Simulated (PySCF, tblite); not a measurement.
# C₄H₉N₂O+, a complex of two parts: infrared bands, interaction energy and NMR shifts, part 2 of 2

tblite 0.8.0 and PySCF 2.14.0. Atoms count from 0, parts from 1.

## 5. NMR shieldings: PBE0/pcSseg-1

The job: settings as JSON, then the geometry in Å.

```
{"job": {"kind": "nmr", "xc": "PBE0", "basis": "pcSseg-1"}, "charge": 1, "multiplicity": 1, "parts": [{"atoms": "0-7", "charge": 1, "multiplicity": 1}, {"atoms": "8-15", "charge": 0, "multiplicity": 1}]}
C      0.891786     0.393868     0.153970
N     -0.367014    -0.275162    -0.224526
H      1.307306    -0.086002     1.036189
H      0.727435     1.447609     0.372320
H      1.605542     0.313007    -0.661928
H     -0.186985    -1.396288    -0.471385
H     -1.041805    -0.213585     0.540110
H     -0.772355     0.175589    -1.046875
C     -0.986965    -3.594296    -1.282180
C     -0.454655    -4.830566    -1.469603
O      0.836749    -4.781955    -1.104904
C      1.063241    -3.549500    -0.712308
N      0.005917    -2.786079    -0.794616
H     -1.980143    -3.238642    -1.455715
H     -0.858567    -5.754927    -1.828072
H      2.037314    -3.258992    -0.370603
```

Method: GIAO PBE0/pcSseg-1 NMR shielding, non-relativistic, gas phase.

The log of the run:

```text
coarse grid: 13136 points
cycle   1  E = -341.8093561409  dE =  1.402e+00  |g| = 4.180e-01  |ddm| = 3.396e+00
cycle   2  E = -341.7863764871  dE =  2.298e-02  |g| = 5.688e-01  |ddm| = 6.421e-01
cycle   3  E = -341.8458286199  dE = -5.945e-02  |g| = 8.007e-02  |ddm| = 3.359e-01
cycle   4  E = -341.8466656975  dE = -8.371e-04  |g| = 4.264e-02  |ddm| = 6.770e-02
cycle   5  E = -341.8470477551  dE = -3.821e-04  |g| = 1.226e-02  |ddm| = 3.632e-02
cycle   6  E = -341.8470785830  dE = -3.083e-05  |g| = 3.779e-03  |ddm| = 1.030e-02
cycle   7  E = -341.8470817423  dE = -3.159e-06  |g| = 7.126e-04  |ddm| = 2.707e-03
final grid: 126376 points
cycle   8  E = -341.8940861273  dE = -3.505e-05  |g| = 1.110e-02  |ddm| = 2.429e-02
cycle   9  E = -341.8940520164  dE =  3.411e-05  |g| = 1.749e-02  |ddm| = 1.572e-02
cycle  10  E = -341.8941089660  dE = -5.695e-05  |g| = 2.757e-03  |ddm| = 1.066e-02
cycle  11  E = -341.8941106328  dE = -1.667e-06  |g| = 3.581e-04  |ddm| = 1.966e-03
cycle  12  E = -341.8941106531  dE = -2.034e-08  |g| = 1.704e-04  |ddm| = 3.198e-04
cycle  13  E = -341.8941106593  dE = -6.153e-09  |g| = 2.895e-05  |ddm| = 1.212e-04
cycle  14  E = -341.8941106594  dE = -1.462e-10  |g| = 1.135e-05  |ddm| = 2.196e-05
converged SCF energy = -341.8941106594

GIAO shielding tensors (ppm)
atom      isotropic    diamagn.    paramagn.     s11        s22        s33       span
  0 C      159.734     247.984     -88.250    144.225    145.736    189.241     45.016
  1 N      216.228     320.928    -104.700    206.447    220.854    221.383     14.936
  2 H       28.605      30.451      -1.847     24.531     26.537     34.746     10.215
  3 H       28.298      29.398      -1.100     23.501     26.086     35.309     11.808
  4 H       28.598      30.211      -1.614     24.594     26.572     34.627     10.034
  5 H       10.601      20.595      -9.994     -7.130      0.489     38.444     45.573
  6 H       28.170      32.295      -4.125     21.744     25.334     37.431     15.687
  7 H       28.171      32.061      -3.891     21.698     25.287     37.527     15.828
  8 C       56.469     247.032    -190.563    -30.518     58.199    141.727    172.246
  9 C       35.867     261.034    -225.166    -49.046     42.157    114.492    163.538
 10 O        3.589     396.954    -393.364   -158.573    -84.701    254.042    412.615
 11 C       29.859     257.358    -227.499    -37.693     27.177    100.091    137.783
 12 N        5.194     322.157    -316.963   -135.638    -59.978    211.198    346.837
 13 H       24.178      28.797      -4.619     21.338     24.583     26.613      5.276
 14 H       23.290      26.667      -3.377     20.502     24.369     24.999      4.497
 15 H       23.343      30.838      -7.495     19.051     24.951     26.027      6.975

== part 1 alone, relaxed ==
coarse grid: 5872 points
cycle   1  E = -96.0604999984  dE =  3.001e-01  |g| = 2.135e-01  |ddm| = 2.080e+00
cycle   2  E = -96.0663592703  dE = -5.859e-03  |g| = 2.002e-01  |ddm| = 3.843e-01
cycle   3  E = -96.0744874262  dE = -8.128e-03  |g| = 3.893e-02  |ddm| = 1.198e-01
cycle   4  E = -96.0747550050  dE = -2.676e-04  |g| = 5.460e-03  |ddm| = 2.095e-02
cycle   5  E = -96.0747603602  dE = -5.355e-06  |g| = 2.529e-03  |ddm| = 4.961e-03
final grid: 54432 points
cycle   6  E = -96.0821110133  dE = -1.732e-05  |g| = 4.238e-03  |ddm| = 1.072e-02
cycle   7  E = -96.0821100529  dE =  9.604e-07  |g| = 4.853e-03  |ddm| = 4.814e-03
cycle   8  E = -96.0821149408  dE = -4.888e-06  |g| = 3.075e-04  |ddm| = 2.536e-03
cycle   9  E = -96.0821149578  dE = -1.704e-08  |g| = 1.185e-04  |ddm| = 2.292e-04
cycle  10  E = -96.0821149607  dE = -2.925e-09  |g| = 1.913e-05  |ddm| = 7.100e-05
cycle  11  E = -96.0821149608  dE = -7.813e-11  |g| = 5.391e-07  |ddm| = 1.129e-05
converged SCF energy = -96.0821149608

GIAO shielding tensors (ppm)
atom      isotropic    diamagn.    paramagn.     s11        s22        s33       span
  0 C      155.209     247.563     -92.353    138.102    138.115    189.411     51.310
  1 N      221.192     316.937     -95.745    220.830    221.364    221.383      0.552
  2 H       28.061      27.998       0.063     23.970     25.768     34.445     10.475
  3 H       28.060      27.997       0.063     23.969     25.766     34.444     10.475
  4 H       28.058      27.995       0.064     23.966     25.765     34.444     10.478
  5 H       26.564      27.695      -1.131     19.983     22.660     37.048     17.066
  6 H       26.564      27.693      -1.129     19.985     22.657     37.049     17.064
  7 H       26.566      27.697      -1.131     19.987     22.660     37.050     17.063

== part 2 alone, relaxed ==
coarse grid: 7272 points
cycle   1  E = -245.6900871023  dE =  1.086e+00  |g| = 4.324e-01  |ddm| = 2.634e+00
cycle   2  E = -245.6582930526  dE =  3.179e-02  |g| = 6.031e-01  |ddm| = 6.720e-01
cycle   3  E = -245.7286312835  dE = -7.034e-02  |g| = 6.000e-02  |ddm| = 3.775e-01
cycle   4  E = -245.7290457469  dE = -4.145e-04  |g| = 4.117e-02  |ddm| = 5.805e-02
cycle   5  E = -245.7293668681  dE = -3.211e-04  |g| = 9.383e-03  |ddm| = 2.984e-02
cycle   6  E = -245.7293827254  dE = -1.586e-05  |g| = 3.048e-03  |ddm| = 8.082e-03
cycle   7  E = -245.7293848213  dE = -2.096e-06  |g| = 7.865e-04  |ddm| = 2.636e-03
final grid: 71944 points
cycle   8  E = -245.7682656420  dE = -1.540e-05  |g| = 1.003e-02  |ddm| = 1.804e-02
cycle   9  E = -245.7682270205  dE =  3.862e-05  |g| = 1.750e-02  |ddm| = 1.512e-02
cycle  10  E = -245.7682833793  dE = -5.636e-05  |g| = 1.962e-03  |ddm| = 1.057e-02
cycle  11  E = -245.7682842667  dE = -8.874e-07  |g| = 3.492e-04  |ddm| = 1.555e-03
cycle  12  E = -245.7682842888  dE = -2.205e-08  |g| = 1.037e-04  |ddm| = 2.726e-04
cycle  13  E = -245.7682842911  dE = -2.334e-09  |g| = 1.633e-05  |ddm| = 8.597e-05
cycle  14  E = -245.7682842912  dE = -3.968e-11  |g| = 8.132e-06  |ddm| = 1.274e-05
converged SCF energy = -245.7682842912

GIAO shielding tensors (ppm)
atom      isotropic    diamagn.    paramagn.     s11        s22        s33       span
  0 C       51.724     254.034    -202.310    -35.627     57.888    132.912    168.539
  1 C       42.868     255.018    -212.151    -41.902     52.889    117.616    159.518
  2 O       12.595     396.831    -384.236   -144.648    -52.799    235.232    379.880
  3 C       31.359     253.830    -222.471    -45.469     49.512     90.034    135.503
  4 N      -32.576     328.118    -360.695   -241.442   -103.407    247.120    488.562
  5 H       24.217      30.884      -6.667     22.118     24.295     26.239      4.120
  6 H       23.932      30.732      -6.801     22.023     24.307     25.465      3.443
  7 H       23.890      29.370      -5.479     20.169     25.124     26.378      6.210
```

Wall time 29 s (1 thread of Arm Neoverse V2, shared host); peak memory 0.69 GiB.

The references, computed at this level on geometries of the same kind, shield at (ppm): ¹H TMS 31.72, ¹³C TMS 186.9, ¹⁵N NH3 267.7, ¹⁷O H2O 336.1. Their shielding less the atom's gives the shift. The references are single molecules in the gas phase, so shifts against H2O, NH3, PH3, H3PO4 or CFCl3 are not on the usual liquid scales and can be off by tens of ppm.

| atoms | environment | σ (ppm) | δ (ppm) |
| --- | --- | --- | --- |
| C11 | carbon bonded to N, O, H | 29.9 | 157.1 |
| C9 | carbon bonded to C, O, H | 35.9 | 151.1 |
| C8 | carbon bonded to C, N, H | 56.5 | 130.5 |
| C0 | carbon bonded to N, 3 H | 159.7 | 27.2 |
| H5 | hydrogen on a nitrogen bonded to C | 10.60 | 21.12 |
| H14 | hydrogen on a carbon bonded to C, O | 23.29 | 8.43 |
| H15 | hydrogen on a carbon bonded to N, O | 23.34 | 8.37 |
| H13 | hydrogen on a carbon bonded to C, N | 24.18 | 7.54 |
| H6 | hydrogen on a nitrogen bonded to C | 28.17 | 3.55 |
| H7 | hydrogen on a nitrogen bonded to C | 28.17 | 3.55 |
| H3 | hydrogen on a carbon bonded to N | 28.30 | 3.42 |
| H4 | hydrogen on a carbon bonded to N | 28.60 | 3.12 |
| H2 | hydrogen on a carbon bonded to N | 28.60 | 3.11 |
| N12 | nitrogen bonded to 2 C | 5.2 | 262.5 |
| N1 | nitrogen bonded to C, 3 H | 216.2 | 51.5 |
| O10 | oxygen bonded to 2 C | 3.6 | 332.5 |

Charges from the same density, by scheme (e):

```
atoms  Mulliken    IAO  Hirshfeld  ESP fit
   C0     -0.18  -0.33      -0.02    -0.20
   N1     -0.35  -0.37      -0.04    -0.34
   C8      0.08  -0.10      -0.01    -0.28
   C9      0.12   0.02       0.05     0.08
  O10     -0.30  -0.18      -0.01    -0.14
  C11      0.42   0.18       0.13     0.21
  N12     -0.58  -0.28      -0.10    -0.08
```

Mayer bond orders: C0–N1 0.93, C8–C9 1.67, C9–O10 1.06, O10–C11 1.20, C11–N12 1.52, N12–C8 1.17.

Ring of atoms C8, C9, O10, C11, N12: NICS(0) -12.8, NICS(1) -10.7, NICS(1)zz -29.2 ppm (means of both faces).

Against the parts alone, each relaxed by itself:

| atom | σ alone (ppm) | σ in the cluster | shift on binding (ppm) |
| --- | --- | --- | --- |
| N12 | -32.58 | 5.19 | -37.77 |
| O10 | 12.60 | 3.59 | +9.01 |
| C9 | 42.87 | 35.87 | +7.00 |
| N1 | 221.19 | 216.23 | +4.96 |
| C8 | 51.72 | 56.47 | -4.74 |
| H5 | 26.56 | 10.60 | +15.96 |
| H6 | 26.56 | 28.17 | -1.61 |
| H7 | 26.57 | 28.17 | -1.60 |
| H14 | 23.93 | 23.29 | +0.64 |

## 6. Shielding tensors: PBE0/def2-SVP

Settings changed since step 5:

```diff
@@ -1,2 +1,2 @@
-{"job": {"kind": "nmr", "xc": "PBE0", "basis": "pcSseg-1"}, "charge": 1, "multiplicity": 1, "parts": [{"atoms": "0-7", "charge": 1, "multiplicity": 1}, {"atoms": "8-15", "charge": 0, "multiplicity": 1}]}
+{"job": {"kind": "nmr", "xc": "PBE0", "basis": "def2-SVP", "pop": true, "scf": {"aux": "def2-universal-jkfit", "level_shift": 0.3}}, "charge": 1, "multiplicity": 1, "parts": [{"atoms": "0-7", "charge": 1, "multiplicity": 1}, {"atoms": "8-15", "charge": 0, "multiplicity": 1}]}
 C      0.891786     0.393868     0.153970
```

With the program's defaults for keys left out, this is: GIAO PBE0/def2-SVP NMR shielding, non-relativistic, gas phase.

The log of the run:

```text
final grid: 126376 points
cycle   1  E = -341.5961452802  dE =  1.405e+00  |g| = 5.778e-01  |ddm| = 3.956e+00
cycle   2  E = -341.6542147756  dE = -5.807e-02  |g| = 4.227e-01  |ddm| = 7.336e-01
cycle   3  E = -341.6854835737  dE = -3.127e-02  |g| = 7.098e-02  |ddm| = 2.923e-01
cycle   4  E = -341.6865907569  dE = -1.107e-03  |g| = 2.953e-02  |ddm| = 8.667e-02
cycle   5  E = -341.6867764905  dE = -1.857e-04  |g| = 7.135e-03  |ddm| = 2.787e-02
cycle   6  E = -341.6867929260  dE = -1.644e-05  |g| = 2.556e-03  |ddm| = 1.032e-02
cycle   7  E = -341.6867960454  dE = -3.119e-06  |g| = 8.782e-04  |ddm| = 4.088e-03
cycle   8  E = -341.6867967441  dE = -6.986e-07  |g| = 5.004e-04  |ddm| = 1.936e-03
cycle   9  E = -341.6867969526  dE = -2.085e-07  |g| = 2.312e-04  |ddm| = 1.024e-03
cycle  10  E = -341.6867970088  dE = -5.619e-08  |g| = 1.036e-04  |ddm| = 5.034e-04
cycle  11  E = -341.6867970230  dE = -1.426e-08  |g| = 6.063e-05  |ddm| = 2.555e-04
cycle  12  E = -341.6867970268  dE = -3.829e-09  |g| = 3.268e-05  |ddm| = 1.251e-04
cycle  13  E = -341.6867970278  dE = -1.012e-09  |g| = 1.575e-05  |ddm| = 6.859e-05
cycle  14  E = -341.6867970281  dE = -2.478e-10  |g| = 8.767e-06  |ddm| = 3.231e-05
level shift removed, Fock matrix diagonalised once more
converged SCF energy = -341.6867970281

GIAO shielding tensors (ppm)
atom      isotropic    diamagn.    paramagn.     s11        s22        s33       span
  0 C      171.895     246.815     -74.920    157.334    159.395    198.957     41.622
  1 N      227.832     314.513     -86.680    217.137    232.357    234.003     16.866
  2 H       28.886      31.128      -2.241     24.884     26.925     34.850      9.966
  3 H       28.630      30.029      -1.399     23.911     26.527     35.453     11.542
  4 H       28.879      30.839      -1.960     24.944     26.958     34.736      9.792
  5 H       11.289      22.386     -11.097     -6.360      1.626     38.602     44.962
  6 H       28.428      32.111      -3.683     22.017     25.619     37.646     15.629
  7 H       28.429      31.849      -3.420     21.970     25.574     37.744     15.774
  8 C       73.620     250.628    -177.007     -6.897     73.701    154.057    160.954
  9 C       54.227     258.057    -203.830    -24.656     58.439    128.899    153.556
 10 O       33.594     397.572    -363.978   -124.146    -49.619    274.548    398.694
 11 C       49.382     259.961    -210.579    -12.866     45.333    115.680    128.546
 12 N       29.514     320.705    -291.190   -106.716    -33.169    228.429    335.145
 13 H       24.593      30.075      -5.483     21.761     24.901     27.116      5.355
 14 H       23.696      25.962      -2.266     20.887     24.754     25.447      4.560
 15 H       23.884      32.766      -8.882     19.683     25.438     26.531      6.848

== part 1 alone, relaxed ==
final grid: 54432 points
cycle   1  E = -95.9866780422  dE =  3.144e-01  |g| = 3.537e-01  |ddm| = 2.368e+00
cycle   2  E = -96.0183649005  dE = -3.169e-02  |g| = 2.133e-01  |ddm| = 4.560e-01
cycle   3  E = -96.0273739375  dE = -9.009e-03  |g| = 2.784e-02  |ddm| = 1.774e-01
cycle   4  E = -96.0275814940  dE = -2.076e-04  |g| = 8.736e-03  |ddm| = 4.005e-02
cycle   5  E = -96.0276033141  dE = -2.182e-05  |g| = 2.012e-03  |ddm| = 9.609e-03
cycle   6  E = -96.0276047884  dE = -1.474e-06  |g| = 5.836e-04  |ddm| = 3.450e-03
cycle   7  E = -96.0276049457  dE = -1.573e-07  |g| = 1.583e-04  |ddm| = 1.173e-03
cycle   8  E = -96.0276049638  dE = -1.801e-08  |g| = 5.182e-05  |ddm| = 4.091e-04
cycle   9  E = -96.0276049660  dE = -2.293e-09  |g| = 1.938e-05  |ddm| = 1.427e-04
cycle  10  E = -96.0276049664  dE = -3.174e-10  |g| = 7.022e-06  |ddm| = 5.023e-05
level shift removed, Fock matrix diagonalised once more
converged SCF energy = -96.0276049664

GIAO shielding tensors (ppm)
atom      isotropic    diamagn.    paramagn.     s11        s22        s33       span
  0 C      168.686     245.761     -77.075    152.998    153.013    200.046     47.049
  1 N      234.987     310.029     -75.041    234.659    234.678    235.625      0.966
  2 H       28.372      28.280       0.091     24.320     26.195     34.600     10.280
  3 H       28.370      28.279       0.091     24.319     26.193     34.599     10.279
  4 H       28.369      28.277       0.093     24.316     26.192     34.598     10.282
  5 H       26.850      27.301      -0.451     20.313     22.994     37.243     16.930
  6 H       26.850      27.299      -0.449     20.315     22.991     37.244     16.928
  7 H       26.852      27.303      -0.451     20.317     22.994     37.245     16.928

== part 2 alone, relaxed ==
final grid: 71944 points
cycle   1  E = -245.5340609767  dE =  1.090e+00  |g| = 5.741e-01  |ddm| = 3.144e+00
cycle   2  E = -245.5756321927  dE = -4.157e-02  |g| = 4.583e-01  |ddm| = 7.122e-01
cycle   3  E = -245.6122619182  dE = -3.663e-02  |g| = 9.702e-02  |ddm| = 2.858e-01
cycle   4  E = -245.6141860105  dE = -1.924e-03  |g| = 2.747e-02  |ddm| = 8.551e-02
cycle   5  E = -245.6143424099  dE = -1.564e-04  |g| = 6.669e-03  |ddm| = 2.604e-02
cycle   6  E = -245.6143563777  dE = -1.397e-05  |g| = 2.001e-03  |ddm| = 1.012e-02
cycle   7  E = -245.6143584264  dE = -2.049e-06  |g| = 6.943e-04  |ddm| = 3.771e-03
cycle   8  E = -245.6143588502  dE = -4.238e-07  |g| = 3.667e-04  |ddm| = 1.827e-03
cycle   9  E = -245.6143589656  dE = -1.154e-07  |g| = 1.884e-04  |ddm| = 8.691e-04
cycle  10  E = -245.6143589975  dE = -3.188e-08  |g| = 7.601e-05  |ddm| = 4.255e-04
cycle  11  E = -245.6143590050  dE = -7.512e-09  |g| = 3.920e-05  |ddm| = 1.954e-04
cycle  12  E = -245.6143590068  dE = -1.802e-09  |g| = 1.923e-05  |ddm| = 9.225e-05
cycle  13  E = -245.6143590073  dE = -4.450e-10  |g| = 9.274e-06  |ddm| = 4.381e-05
level shift removed, Fock matrix diagonalised once more
converged SCF energy = -245.6143590073

GIAO shielding tensors (ppm)
atom      isotropic    diamagn.    paramagn.     s11        s22        s33       span
  0 C       68.600     254.109    -185.509    -11.768     71.160    146.408    158.175
  1 C       60.255     255.267    -195.012    -18.261     68.530    130.496    148.757
  2 O       41.372     396.311    -354.939   -109.231    -21.530    254.877    364.108
  3 C       50.622     256.998    -206.376    -20.949     66.074    106.741    127.690
  4 N       -5.805     325.062    -330.868   -208.235    -73.285    264.104    472.339
  5 H       24.630      31.554      -6.924     22.532     24.595     26.764      4.231
  6 H       24.395      31.523      -7.128     22.503     24.667     26.015      3.512
  7 H       24.471      30.874      -6.403     20.888     25.632     26.892      6.003
```

Run time: 28 s. Hardware: 1 thread of Arm Neoverse V2, shared host; peak memory 0.67 GiB.

In short: δ C11 146.8, C9 141.9, C8 122.5, C0 24.3, H5 20.52, H14 8.11 ppm.

## 7. Run by run: NMR shifts

Shifts (ppm) of some atoms, chosen among heavy atoms and hydrogens apart, with basis size and wall time:

```
          run    C11     C9     C8     H5   H15    N12    O10  functions  time
PBE0/pcSseg-1  157.1  151.1  130.5  21.12  8.37  262.5  332.5        164  29 s
PBE0/def2-SVP  146.8  141.9  122.5  20.52  7.92  242.4  311.0        143  28 s
```

## 8. What came out

This closing draws on all 2 parts.

| quantity | value |
| --- | --- |
| binding energy (GFN2-xTB) | -26.64 kcal/mol (rough: tight binding is poor for bare ions) |
| strongest single infrared mode (GFN2-xTB) | 1512 cm⁻¹ |
| interaction energy, counterpoise (PBE0-D3(BJ)/def2-SVPD) | -33.99 kcal/mol |
| superposition error | 1.83 kcal/mol |
| binding energy (with deformation) | -26.26 kcal/mol |
| ΔG of binding, 298 K, 1 atm (xTB thermal terms) | -17.1 kcal/mol |
| ¹³C shifts against TMS (PBE0/pcSseg-1) | 157.1, 151.1, 130.5, 27.2 ppm |
| ¹H shifts against TMS (PBE0/pcSseg-1) | 21.12, 8.43, 8.37, 7.54, 3.55, 3.55, 3.42, 3.12, 3.11 ppm |
| ¹⁵N shifts against NH3 (PBE0/pcSseg-1) | 262.5, 51.5 ppm |
| ¹⁷O shifts against H2O (PBE0/pcSseg-1) | 332.5 ppm |
| largest proton shift on binding | H5, +15.96 ppm |
| range of the shift of O10 | 311.0 to 332.5 ppm |

**Reading.** In the one minimum found, at its xTB geometry, the leading contact, judged by the atoms' radii, is H5···N12 (hydrogen bond, 1.44 Å). No mode is imaginary at GFN2-xTB; the softest lies at 5 cm⁻¹. The attractive terms split as orbital 52 %, electrostatic 47 %, dispersion 2 %, against 50.64 kcal/mol of Pauli repulsion. With harmonic xTB thermal terms the free energy of binding in the gas phase is about -17.1 kcal/mol; soft modes make that rough. The geometry is that of tight binding, not a minimum at this level, so the binding values are rough. At PBE0/pcSseg-1: The largest span, 413 ppm, is at O10, where the paramagnetic term is -393 ppm. NICS(1)zz of -29 ppm above the planar ring from C8 marks a diatropic (aromatic) ring current. On binding (GIAO PBE0/pcSseg-1 NMR shielding, non-relativistic, gas phase), H5 moves most among the protons, 15.96 ppm downfield. Across the 2 runs the shift of O10 moves most, between 311.0 (PBE0/def2-SVP) and 332.5 ppm (PBE0/pcSseg-1).
